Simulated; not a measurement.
**GaNH6 (SMILES [NH3+][GaH3-]) at 6 levels**

We compute a comparison of 6 runs (B3LYP/STO-3G, B3LYP/6-31G*, B2PLYP/pcseg-1, B2PLYP/def2-SVP, B3LYP/6-31G**, MRCISD+Q(relaxed)(2,2)/6-31G) of GaNH6. 

Program for the calculation: unnamed code.

## (1) The molecule

GaNH6: 8 atoms, total charge 0, spin state singlet. As SMILES, `[NH3+][GaH3-]`. Geometry: relaxed at PBE0-D4/def2-TZVP.

Bond lengths: N1–Ga2 2.151 Å, N1–H3 1.013 Å, N1–H4 1.013 Å, N1–H5 1.013 Å, Ga2–H6 1.582 Å, Ga2–H7 1.582 Å, Ga2–H8 1.582 Å. Some angles: N1–Ga2–H6 98.3°, N1–Ga2–H7 98.3°, N1–Ga2–H8 98.3°, Ga2–N1–H3 110.7°, Ga2–N1–H4 110.7°, Ga2–N1–H5 110.7°, H6–Ga2–H7 118.0°, H6–Ga2–H8 118.0°, H7–Ga2–H8 118.0°, H3–N1–H4 108.2°.

## (2) Energy and forces at B3LYP/STO-3G (run 1)

File run.yaml:

```yaml
basis:
  gaussian:
    orbitals: STO-3G
crystal:
  periodic: [false, false, false]
  atoms:
    - {symbol: N, position_ang: [-0.313300, -0.153600, -0.970200]}
    - {symbol: Ga, position_ang: [0.367200, 0.153200, 1.047500]}
    - {symbol: H, position_ang: [-0.334500, 0.723200, -1.478000]}
    - {symbol: H, position_ang: [-1.247400, -0.546600, -0.977000]}
    - {symbol: H, position_ang: [0.302300, -0.790400, -1.462500]}
    - {symbol: H, position_ang: [-0.755200, 1.164500, 1.515600]}
    - {symbol: H, position_ang: [1.800200, 0.736200, 0.718800]}
    - {symbol: H, position_ang: [0.273000, -1.343500, 1.550100]}
magnetization:
  spin_polarized: false
hamiltonian:
  xc: {name: B3LYP}
accuracy: high
output: {forces: true, orbitals: {seedname: orbitals}}
```

Started as:

```sh
$ dft run run.yaml --threads 1 --pin off --max-ram 2610MiB --events-out events.jsonl --progress --plain --runs-dir runs
```

What it wrote, shortened:

```text
Warning: RAYON_NUM_THREADS=1 ignored (pool sized by the plan → 1); use --threads N
Functional definition: B3LYP
  name "B3LYP"
[...]
453 factors; integrals over basis functions are off by at most 1.2e-8 eV
[...]
mean field -53329.58669081 eV, -1959.8261627953 hartree, gradient 2.1e-8 eV, S^2 0.000000; 0 other end points of the search recorded, 0 dependent functions left out
[...]
reference -53329.58672271 eV, -1959.8261639675 hartree; 22, 22 occupied and 7, 7 virtual orbitals, 453 factors
Total energy: -53329.58672271 eV, -1959.8261639675 hartree
Atom 0 at    -0.313300    -0.153600    -0.970200 Å, force     1.348983     0.615312     4.013770 eV/Å
Atom 1 at     0.367200     0.153200     1.047500 Å, force     0.265537     0.119708     0.787529 eV/Å
Atom 2 at    -0.334500     0.723200    -1.478000 Å, force    -0.051299     1.604800    -0.970762 eV/Å
Atom 3 at    -1.247400    -0.546600    -0.977000 Å, force    -1.729840    -0.728713    -0.050438 eV/Å
Atom 4 at     0.302300    -0.790400    -1.462500 Å, force     1.122323    -1.180266    -0.946137 eV/Å
Atom 5 at    -0.755200     1.164500     1.515600 Å, force     2.226569    -2.229076    -1.486047 eV/Å
Atom 6 at     1.800200     0.736200     0.718800 Å, force    -3.218073    -1.316443     0.211634 eV/Å
Atom 7 at     0.273000    -1.343500     1.550100 Å, force     0.035800     3.114679    -1.559549 eV/Å
Dipole moment:    -0.436163    -0.196620    -1.293196 e Å
```

Run time: 5.4 s. Hardware: 1 thread of Arm Neoverse N1, shared host; peak memory 0.11 GiB.

## (3) Energy and forces at B3LYP/6-31G(d) (Cartesian functions) (run 2)

File input.yaml:

```yaml
basis:
  gaussian:
    orbitals: "6-31G*"
crystal:
  periodic: [false, false, false]
  atoms:
    - {symbol: "N", position_ang: [-0.313300, -0.153600, -0.970200]}
    - {symbol: Ga, position_ang: [0.367200, 0.153200, 1.047500]}
    - {symbol: H, position_ang: [-0.334500, 0.723200, -1.478000]}
    - {symbol: H, position_ang: [-1.247400, -0.546600, -0.977000]}
    - {symbol: H, position_ang: [0.302300, -0.790400, -1.462500]}
    - {symbol: H, position_ang: [-0.755200, 1.164500, 1.515600]}
    - {symbol: H, position_ang: [1.800200, 0.736200, 0.718800]}
    - {symbol: H, position_ang: [0.273000, -1.343500, 1.550100]}
hamiltonian:
  xc: {name: B3LYP}
output: {forces: true, orbitals: {seedname: orbitals}}
accuracy: high
```

Started as:

```sh
$ dft run input.yaml --threads 1 --pin off --max-ram 2610MiB --events-out events.jsonl --progress --plain --runs-dir runs
```

What it wrote, shortened:

```text
Warning: RAYON_NUM_THREADS=1 ignored (pool sized by the plan → 1); use --threads N
[... 2 set-up lines as earlier in the session ...]
[...]
1338 factors; integrals over basis functions are off by at most 4.3e-9 eV
[...]
mean field -53959.79070055 eV, -1982.9857329853 hartree, gradient 7.9e-8 eV, S^2 0.000000; 0 other end points of the search recorded, 0 dependent functions left out
[...]
reference -53959.79074185 eV, -1982.9857345032 hartree; 22, 22 occupied and 40, 40 virtual orbitals, 1338 factors
Total energy: -53959.79074185 eV, -1982.9857345032 hartree
Atom 0 at    -0.313300    -0.153600    -0.970200 Å, force     0.025939     0.017156     0.087615 eV/Å
Atom 1 at     0.367200     0.153200     1.047500 Å, force     0.032758     0.015046     0.099724 eV/Å
Atom 2 at    -0.334500     0.723200    -1.478000 Å, force    -0.006693     0.200285    -0.124128 eV/Å
Atom 3 at    -1.247400    -0.546600    -0.977000 Å, force    -0.218096    -0.091911    -0.008879 eV/Å
Atom 4 at     0.302300    -0.790400    -1.462500 Å, force     0.141981    -0.151203    -0.123237 eV/Å
Atom 5 at    -0.755200     1.164500     1.515600 Å, force    -0.044884     0.046416     0.034221 eV/Å
Atom 6 at     1.800200     0.736200     0.718800 Å, force     0.068296     0.028145    -0.000991 eV/Å
Atom 7 at     0.273000    -1.343500     1.550100 Å, force     0.000699    -0.063933     0.035675 eV/Å
Dipole moment:    -0.348946    -0.157308    -1.034719 e Å
```

Wall time 11 s (1 thread of Arm Neoverse N1, shared host); peak memory 0.18 GiB.

Runs 3 to 4 aren't shown in full; the table further down has their settings and results.

## (4) Energy and gradient at B3LYP/6-31G(d,p) (spherical functions) (run 5)

File job.yaml:

```yaml
crystal:
  periodic: [false, false, false]
  atoms:
    - {symbol: "N", position_ang: [-0.313300, -0.153600, -0.970200]}
    - {symbol: Ga, position_ang: [0.367200, 0.153200, 1.047500]}
    - {symbol: H, position_ang: [-0.334500, 0.723200, -1.478000]}
    - {symbol: H, position_ang: [-1.247400, -0.546600, -0.977000]}
    - {symbol: H, position_ang: [0.302300, -0.790400, -1.462500]}
    - {symbol: H, position_ang: [-0.755200, 1.164500, 1.515600]}
    - {symbol: H, position_ang: [1.800200, 0.736200, 0.718800]}
    - {symbol: H, position_ang: [0.273000, -1.343500, 1.550100]}
basis:
  gaussian:
    orbitals: 6-31G_st__st_-spherical.json
hamiltonian:
  xc: {name: B3LYP}
accuracy: high
output:
  forces: true
  orbitals: {seedname: orbitals}
```

The basis set 6-31G** is read from a file made from the Basis Set Exchange's data (not shown).

Started as:

```sh
$ dft run job.yaml --threads 1 --pin off --max-ram 2610MiB --events-out events.jsonl --progress --plain --runs-dir runs
```

What it wrote, shortened:

```text
Warning: RAYON_NUM_THREADS=1 ignored (pool sized by the plan → 1); use --threads N
[... 2 set-up lines as earlier in the session ...]
[...]
1735 factors; integrals over basis functions are off by at most 4.8e-9 eV
[...]
mean field -53959.97488817 eV, -1982.9925017556 hartree, gradient 7.4e-9 eV, S^2 0.000000; 0 other end points of the search recorded, 0 dependent functions left out
[...]
reference -53959.97492946 eV, -1982.9925032732 hartree; 22, 22 occupied and 54, 54 virtual orbitals, 1735 factors
Total energy: -53959.97492946 eV, -1982.9925032732 hartree
Atom 0 at    -0.313300    -0.153600    -0.970200 Å, force    -0.015449    -0.001544    -0.035181 eV/Å
Atom 1 at     0.367200     0.153200     1.047500 Å, force     0.044605     0.020385     0.134863 eV/Å
Atom 2 at    -0.334500     0.723200    -1.478000 Å, force     0.000177     0.142931    -0.073325 eV/Å
Atom 3 at    -1.247400    -0.546600    -0.977000 Å, force    -0.148929    -0.062627     0.007741 eV/Å
Atom 4 at     0.302300    -0.790400    -1.462500 Å, force     0.105437    -0.105287    -0.073480 eV/Å
Atom 5 at    -0.755200     1.164500     1.515600 Å, force    -0.020638     0.022338     0.018516 eV/Å
Atom 6 at     1.800200     0.736200     0.718800 Å, force     0.033580     0.013945     0.001689 eV/Å
Atom 7 at     0.273000    -1.343500     1.550100 Å, force     0.001215    -0.030142     0.019177 eV/Å
Dipole moment:    -0.348444    -0.157081    -1.033227 e Å
```

Wall time 14 s (1 thread of Arm Neoverse N1, shared host); peak memory 0.23 GiB.

## (5) A single-point energy at MRCISD+Q(relaxed)(2,2)/6-31G (density fitting with cc-pVTZ-jkfit) (run 6)

File molecule.yaml:

```yaml
crystal:
  periodic: [false, false, false]
  atoms:
    - {symbol: N, position_ang: [-0.313300, -0.153600, -0.970200]}
    - {symbol: Ga, position_ang: [0.367200, 0.153200, 1.047500]}
    - {symbol: H, position_ang: [-0.334500, 0.723200, -1.478000]}
    - {symbol: H, position_ang: [-1.247400, -0.546600, -0.977000]}
    - {symbol: H, position_ang: [0.302300, -0.790400, -1.462500]}
    - {symbol: H, position_ang: [-0.755200, 1.164500, 1.515600]}
    - {symbol: H, position_ang: [1.800200, 0.736200, 0.718800]}
    - {symbol: H, position_ang: [0.273000, -1.343500, 1.550100]}
basis:
  gaussian:
    orbitals: 6-31G-spherical.json
    fitting: {mean_field: cc-pVTZ-jkfit}
correlation:
  method: fic_mrcisd_q_relaxed
  active_space: {window: {electrons: 2, orbitals: 2}}
```

The basis set 6-31G is read from a file made from the Basis Set Exchange's data (not shown).

Started as:

```sh
$ dft run molecule.yaml --threads 1 --pin off --max-ram 2610MiB --events-out events.jsonl --progress --plain --runs-dir runs
```

What it wrote, shortened:

```text
Warning: RAYON_NUM_THREADS=1 ignored (pool sized by the plan → 1); use --threads N
Functional definition: HF
  name "HF"
[...]
466 factors; integrals over basis functions are off by at most 2.4e-2 eV
[...]
mean field -53901.09126444 eV, -1980.8285684964 hartree, gradient 1.0e-6 eV, S^2 0.000000; 0 other end points of the search recorded, 0 dependent functions left out
reference -53901.09126444 eV, -1980.8285684964 hartree; 22, 22 occupied and 26, 26 virtual orbitals, 466 factors
state -53901.58857988 eV, -1980.8468445015 hartree
contracted CI cycle   1: correlation 0.00000000 eV, 0.0000000000 hartree, residual 3.59e1 eV
contracted CI cycle   2: correlation -7.82698732 eV, -0.2876364788 hartree, residual 4.89e0 eV
contracted CI cycle   3: correlation -8.07899963 eV, -0.2968977604 hartree, residual 1.20e0 eV
contracted CI cycle   4: correlation -8.09535671 eV, -0.2974988717 hartree, residual 2.95e-1 eV
[...]
state -53901.47255161 eV, -1980.8425805414 hartree
contracted CI cycle   1: correlation 0.00000000 eV, 0.0000000000 hartree, residual 3.62e1 eV
contracted CI cycle   2: correlation -7.95575348 eV, -0.2923685478 hartree, residual 4.74e0 eV
contracted CI cycle   3: correlation -8.19425882 eV, -0.3011334575 hartree, residual 1.20e0 eV
contracted CI cycle   4: correlation -8.21022314 eV, -0.3017201353 hartree, residual 2.92e-1 eV
contracted CI cycle   5: correlation -8.21126795 eV, -0.3017585315 hartree, residual 7.26e-2 eV
contracted CI cycle   6: correlation -8.21133096 eV, -0.3017608471 hartree, residual 1.92e-2 eV
contracted CI cycle   7: correlation -8.21133624 eV, -0.3017610411 hartree, residual 5.17e-3 eV
contracted CI cycle   8: correlation -8.21133666 eV, -0.3017610563 hartree, residual 1.66e-3 eV
state -53901.47255161 eV, -1980.8425805414 hartree; corrected -53910.35916043 eV, -1981.1691573920 hartree
state -53901.58857988 eV, -1980.8468445015 hartree; corrected -53910.36323323 eV, -1981.1693070646 hartree
Total energy: -53910.36323323 eV, -1981.1693070646 hartree
```

Wall time 4.8 s (1 thread of Arm Neoverse N1, shared host); peak memory 0.098 GiB.

## (6) The series

```csv
run,level,Cartesian functions,frozen core orbitals,task,energy (Eh),dipole moment (D),HOMO energy (eV),LUMO energy (eV),wall time
1,B3LYP/STO-3G,no,–,gradient,-1959.826164,6.62,0.84,4.76,5.4 s
2,B3LYP/6-31G* (Cartesian functions),yes,–,gradient,-1982.985735,5.30,-7.21,-0.24,11 s
3,B2PLYP/pcseg-1,no,10,gradient,-1982.486432,5.17,-8.68,0.94,29 s
4,B2PLYP/def2-SVP,no,10,gradient,-1982.481825,5.29,-8.54,1.17,32 s
5,B3LYP/6-31G** (spherical functions),no,–,gradient,-1982.992503,5.29,-7.19,-0.22,14 s
6,"MRCISD+Q(relaxed)(2,2)/6-31G (density fitting with cc-pVTZ-jkfit)",no,see input,energy,-1981.169307,–,–,–,4.8 s
```

## (7) Outcome

| quantity | value |
| --- | --- |
| run 6: total energy | -1981.16931 Eh |

**Reading.** Among the runs that give it from their own density at one geometry, the dipole moment runs from 5.17 D (B2PLYP/pcseg-1) to 6.62 D (B3LYP/STO-3G). The two ends differ in method and basis. A double hybrid's value is that of its SCF part. Among the like runs compared (one geometry, species and surroundings), the HOMO–LUMO gap runs from 3.92 eV (B3LYP/STO-3G) to 9.72 eV (B2PLYP/def2-SVP). Totals of different functionals can't be ranked against each other. In run 1 the basis is minimal, so dipoles, gaps and forces are rough. All runs together took 95 s, the longest 32 s.
